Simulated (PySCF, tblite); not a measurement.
# C₆H₉O radical: changes of charge

What do calculations give for the changes of charge of C₆H₉O radical (`[O]CC1=CCCC1`)?

Programs: tblite 0.8.0 and PySCF 2.14.0, with routines of our own; each step states its level. All values are computed. Atoms count from 0.

## 1. The starting structure

16 atoms, charge 0, multiplicity 2; geometry from: start built from the parent or by distance geometry.

## 2. Optimising the geometry with GFN2-xTB

The job: settings as JSON, then the geometry in Å.

```
{"job": {"kind": "relax", "xc": "GFN2-xTB", "basis": "xTB"}, "charge": 0, "multiplicity": 2}
O      2.643100     1.093600    -1.103000
C      2.186100     0.463500    -0.048800
C      0.721900     0.183900    -0.144300
C     -0.177800     0.528300    -1.131400
C     -1.548800     0.008700    -0.817100
C     -1.472600    -0.386900     0.632900
C      0.023400    -0.581000     0.930300
H      2.648200    -0.524800     0.189600
H      2.320300     0.946700     0.949300
H      0.094400     1.048600    -2.001700
H     -1.783300    -0.850400    -1.473500
H     -2.312500     0.778200    -0.985400
H     -2.063400    -1.277900     0.878600
H     -1.850500     0.423300     1.258800
H      0.262800    -0.192800     1.939000
H      0.293600    -1.643100     0.903700
```

The run is started by

```bash
> OMP_NUM_THREADS=1 python redox_run.py task.json out
```

The driver reads the jobs from task.json and runs them one after another.

Log:

```text
step      E/eV     max force
  0    -581.92857    2.621
  1    -582.04307    1.578
  2    -582.09614    0.641
  3    -582.12580    0.345
  4    -582.13811    0.333
  5    -582.14560    0.186
  6    -582.14899    0.136
  7    -582.15266    0.144
  8    -582.15465    0.112
  9    -582.15554    0.059
 10    -582.15602    0.056
 11    -582.15650    0.060
 12    -582.15699    0.050
 13    -582.15742    0.045
 14    -582.15782    0.046
 15    -582.15820    0.042
 16    -582.15851    0.047
 17    -582.15870    0.038
 18    -582.15884    0.028
 19    -582.15898    0.033
 20    -582.15912    0.028
 21    -582.15925    0.030
 22    -582.15937    0.027
 23    -582.15947    0.027
 24    -582.15955    0.023
 25    -582.15959    0.012
 26    -582.15961    0.012
 27    -582.15962    0.009
```

Relaxation path:

```
step  energy from step 0 (eV)  largest force (eV/Å)
   0                   0.0000                2.6211
   1                  -0.1145                1.5777
   2                  -0.1676                0.6407
   3                  -0.1972                0.3448
   4                  -0.2095                0.3331
   5                  -0.2170                0.1857
   6                  -0.2204                0.1360
   7                  -0.2241                0.1441
   8                  -0.2261                0.1121
   9                  -0.2270                0.0589
  10                  -0.2274                0.0560
  11                  -0.2279                0.0600
  12                  -0.2284                0.0503
  13                  -0.2288                0.0447
  14                  -0.2292                0.0461
  15                  -0.2296                0.0425
  16                  -0.2299                0.0466
  17                  -0.2301                0.0381
  18                  -0.2303                0.0284
  19                  -0.2304                0.0330
  20                  -0.2305                0.0282
  21                  -0.2307                0.0298
  22                  -0.2308                0.0274
  23                  -0.2309                0.0272
  24                  -0.2310                0.0227
  25                  -0.2310                0.0121
  26                  -0.2310                0.0116
  27                  -0.2310                0.0095
```

Close pairs (by a distance rule), those that changed most:

```
  bond  before (Å)  after (Å)  change (Å)
 C2–C3       1.379      1.338      -0.042
 C4–C5       1.505      1.538      +0.033
 C3–H9       1.050      1.075      +0.026
C6–H14       1.107      1.091      -0.016
 C2–C6       1.493      1.506      +0.013
C4–H10       1.106      1.095      -0.012
C5–H12       1.097      1.088      -0.009
 C3–C4       1.499      1.491      -0.008
```

The final coordinates are the input of the step that follows.

## 3. Harmonic vibrations with GFN2-xTB

The job: settings as JSON, then the geometry in Å.

```
{"job": {"kind": "ir", "xc": "GFN2-xTB", "basis": "xTB"}, "charge": 0, "multiplicity": 2}
O      2.704776     1.100562    -1.082734
C      2.151793     0.471287    -0.074739
C      0.690722     0.171455    -0.119189
C     -0.160562     0.498128    -1.097772
C     -1.546602     0.022427    -0.821228
C     -1.498976    -0.389764     0.659987
C     -0.007283    -0.595594     0.972469
H      2.696380    -0.489903     0.126527
H      2.369889     1.009175     0.887107
H      0.112385     1.022241    -1.996318
H     -1.776177    -0.830501    -1.467608
H     -2.295564     0.789504    -1.022234
H     -2.087576    -1.283102     0.859452
H     -1.894525     0.418944     1.275285
H      0.261234    -0.243918     1.969235
H      0.264887    -1.653052     0.908939
```

Log:

```text
mode    cm-1     km/mol
  1      79.7     24.89
  2     117.0      2.36
  3     190.2      6.72
  4     203.7      3.56
  5     389.9     13.38
  6     435.5      4.98
  7     569.7     43.23
  8     624.1     17.04
  9     672.3     19.85
 10     784.7     22.12
 11     824.4      2.63
 12     880.3      1.13
 13     917.0      4.18
 14     972.2      5.76
 15    1006.0      5.26
 16    1023.1      4.70
 17    1070.8      2.70
 18    1093.0      7.02
 19    1110.5      1.20
 20    1129.5     18.58
 21    1184.8      5.85
 22    1191.2     20.44
 23    1204.3     50.33
 24    1221.8     18.77
 25    1266.0      9.61
 26    1287.2      3.21
 27    1299.4     14.33
 28    1317.8     22.94
 29    1336.2     17.57
 30    1455.9     27.01
 31    1467.8      2.21
 32    1493.3      8.71
 33    1639.9    214.75
 34    2513.8     25.48
 35    2614.9     25.96
 36    2932.4     19.65
 37    2944.2     24.29
 38    2983.8      4.72
 39    2988.8     49.43
 40    2997.1     53.48
 41    3019.1     41.64
 42    3137.7      7.85
ZPE 344.471  H(298)-E 365.595  G(298)-E 261.170 kJ/mol  S 350.24 J/(mol K)
```

Which atoms move in the most intense modes:

```
cm⁻¹  km/mol                               atoms
 570    43.2  C1 34 %, H7 20 %, H8 15 %, C2 11 %
1204    50.3  H8 25 %, H7 18 %, H9 15 %, C2 12 %
1456    27.0                  H11 42 %, H10 40 %
1640   214.8                    C2 52 %, C3 42 %
2615    26.0                    H7 50 %, H8 46 %
2989    49.4                  H14 54 %, H11 31 %
2997    53.5                  H13 63 %, H14 15 %
3019    41.6                            H12 86 %
```

## 4. Single point (C₆H₉O radical): wB97X-D3(BJ)/ma-def2-SVP

Geometry: GFN2-xTB.

The job, as its differences from that of step 3:

```diff
@@ -1,2 +1,2 @@
-{"job": {"kind": "ir", "xc": "GFN2-xTB", "basis": "xTB"}, "charge": 0, "multiplicity": 2}
+{"job": {"kind": "sp", "xc": "wB97X", "basis": "ma-def2-SVP", "d3": "d3bj", "grid": 2}, "charge": 0, "multiplicity": 2}
 O      2.704776     1.100562    -1.082734
```

Log:

```text
coarse grid: 13184 points
cycle   1  E = -308.7727470701  dE =  1.535e+00  |g| = 6.688e-01  |ddm| = 4.145e+00
cycle   2  E = -307.7126435614  dE =  1.060e+00  |g| = 1.602e+00  |ddm| = 1.533e+01
cycle   3  E = -309.0088633294  dE = -1.296e+00  |g| = 1.011e-01  |ddm| = 1.371e+01
cycle   4  E = -309.0272264764  dE = -1.836e-02  |g| = 1.335e-01  |ddm| = 5.331e-01
cycle   5  E = -309.0379145151  dE = -1.069e-02  |g| = 1.090e-01  |ddm| = 2.650e-01
cycle   6  E = -309.0490396203  dE = -1.113e-02  |g| = 8.731e-02  |ddm| = 3.681e-01
cycle   7  E = -309.0607527099  dE = -1.171e-02  |g| = 2.330e-02  |ddm| = 5.554e-01
cycle   8  E = -309.0621300654  dE = -1.377e-03  |g| = 2.078e-02  |ddm| = 2.004e-01
cycle   9  E = -309.0622877743  dE = -1.577e-04  |g| = 8.291e-03  |ddm| = 9.936e-02
cycle  10  E = -309.0625534296  dE = -2.657e-04  |g| = 2.872e-03  |ddm| = 6.126e-02
cycle  11  E = -309.0625852816  dE = -3.185e-05  |g| = 2.064e-03  |ddm| = 2.090e-02
cycle  12  E = -309.0625973099  dE = -1.203e-05  |g| = 2.419e-03  |ddm| = 1.603e-02
cycle  13  E = -309.0626080551  dE = -1.075e-05  |g| = 6.972e-04  |ddm| = 1.237e-02
cycle  14  E = -309.0626101443  dE = -2.089e-06  |g| = 4.167e-04  |ddm| = 4.235e-03
final grid: 126808 points
cycle  15  E = -309.1095499440  dE = -2.442e-05  |g| = 2.807e-03  |ddm| = 5.743e-02
cycle  16  E = -309.1095510662  dE = -1.122e-06  |g| = 2.753e-03  |ddm| = 7.939e-03
cycle  17  E = -309.1095542283  dE = -3.162e-06  |g| = 3.676e-04  |ddm| = 4.433e-03
cycle  18  E = -309.1095547946  dE = -5.663e-07  |g| = 3.395e-04  |ddm| = 1.505e-03
cycle  19  E = -309.1095551903  dE = -3.957e-07  |g| = 3.078e-04  |ddm| = 9.342e-04
cycle  20  E = -309.1095565202  dE = -1.330e-06  |g| = 2.838e-04  |ddm| = 3.162e-03
cycle  21  E = -309.1095591344  dE = -2.614e-06  |g| = 2.309e-04  |ddm| = 7.241e-03
cycle  22  E = -309.1095619222  dE = -2.788e-06  |g| = 1.619e-04  |ddm| = 1.099e-02
cycle  23  E = -309.1095630164  dE = -1.094e-06  |g| = 1.133e-04  |ddm| = 7.221e-03
cycle  24  E = -309.1095634430  dE = -4.266e-07  |g| = 7.039e-05  |ddm| = 4.903e-03
cycle  25  E = -309.1095635629  dE = -1.199e-07  |g| = 3.641e-05  |ddm| = 2.833e-03
cycle  26  E = -309.1095635851  dE = -2.218e-08  |g| = 1.945e-05  |ddm| = 1.355e-03
cycle  27  E = -309.1095635866  dE = -1.543e-09  |g| = 6.945e-06  |ddm| = 2.820e-04
converged SCF energy = -309.1095635866
```

It took 84 s on 1 thread of Intel Xeon at 2.50GHz, shared host; peak memory 0.64 GiB.

## 5. Single point (C6H9O+): wB97X-D3(BJ)/ma-def2-SVP

Geometry: GFN2-xTB, that of another charge or spin state.

The job, as its differences from that of step 4:

```diff
@@ -1,2 +1,2 @@
-{"job": {"kind": "sp", "xc": "wB97X", "basis": "ma-def2-SVP", "d3": "d3bj", "grid": 2}, "charge": 0, "multiplicity": 2}
+{"job": {"kind": "sp", "xc": "wB97X", "basis": "ma-def2-SVP", "d3": "d3bj", "grid": 2}, "charge": 1, "multiplicity": 1}
 O      2.704776     1.100562    -1.082734
```

Log:

```text
coarse grid: 13184 points
cycle   1  E = -308.3021812041  dE =  2.005e+00  |g| = 1.085e+00  |ddm| = 5.833e+00
cycle   2  E = -304.2088768252  dE =  4.093e+00  |g| = 3.269e+00  |ddm| = 6.369e+00
cycle   3  E = -308.5815842925  dE = -4.373e+00  |g| = 4.650e-01  |ddm| = 5.388e+00
cycle   4  E = -308.6643330278  dE = -8.275e-02  |g| = 2.315e-01  |ddm| = 9.943e-01
cycle   5  E = -308.6701735153  dE = -5.840e-03  |g| = 2.154e-01  |ddm| = 3.955e-01
cycle   6  E = -308.6726010077  dE = -2.427e-03  |g| = 1.912e-01  |ddm| = 1.981e-01
cycle   7  E = -308.6765649435  dE = -3.964e-03  |g| = 1.437e-01  |ddm| = 2.123e-01
cycle   8  E = -308.6813575998  dE = -4.793e-03  |g| = 1.392e-02  |ddm| = 5.037e-01
cycle   9  E = -308.6814019863  dE = -4.439e-05  |g| = 6.055e-03  |ddm| = 3.707e-02
cycle  10  E = -308.6814111864  dE = -9.200e-06  |g| = 2.227e-03  |ddm| = 1.283e-02
final grid: 126808 points
cycle  11  E = -308.7282814132  dE = -2.419e-05  |g| = 3.638e-03  |ddm| = 8.253e-02
cycle  12  E = -308.7282729825  dE =  8.431e-06  |g| = 7.387e-03  |ddm| = 1.204e-02
cycle  13  E = -308.7282844830  dE = -1.150e-05  |g| = 7.364e-04  |ddm| = 8.408e-03
cycle  14  E = -308.7282846544  dE = -1.714e-07  |g| = 2.868e-04  |ddm| = 1.752e-03
cycle  15  E = -308.7282847098  dE = -5.539e-08  |g| = 9.718e-05  |ddm| = 8.483e-04
cycle  16  E = -308.7282847353  dE = -2.549e-08  |g| = 7.628e-05  |ddm| = 5.313e-04
cycle  17  E = -308.7282847575  dE = -2.215e-08  |g| = 6.103e-05  |ddm| = 4.968e-04
cycle  18  E = -308.7282847824  dE = -2.498e-08  |g| = 5.248e-05  |ddm| = 6.167e-04
cycle  19  E = -308.7282848233  dE = -4.090e-08  |g| = 3.273e-05  |ddm| = 1.375e-03
cycle  20  E = -308.7282848411  dE = -1.777e-08  |g| = 1.642e-05  |ddm| = 1.189e-03
cycle  21  E = -308.7282848433  dE = -2.237e-09  |g| = 7.251e-06  |ddm| = 4.091e-04
converged SCF energy = -308.7282848433
```

Wall time 44 s (1 thread of Intel Xeon at 2.50GHz, shared host); peak memory 0.66 GiB.

[end of part 1 of 4]
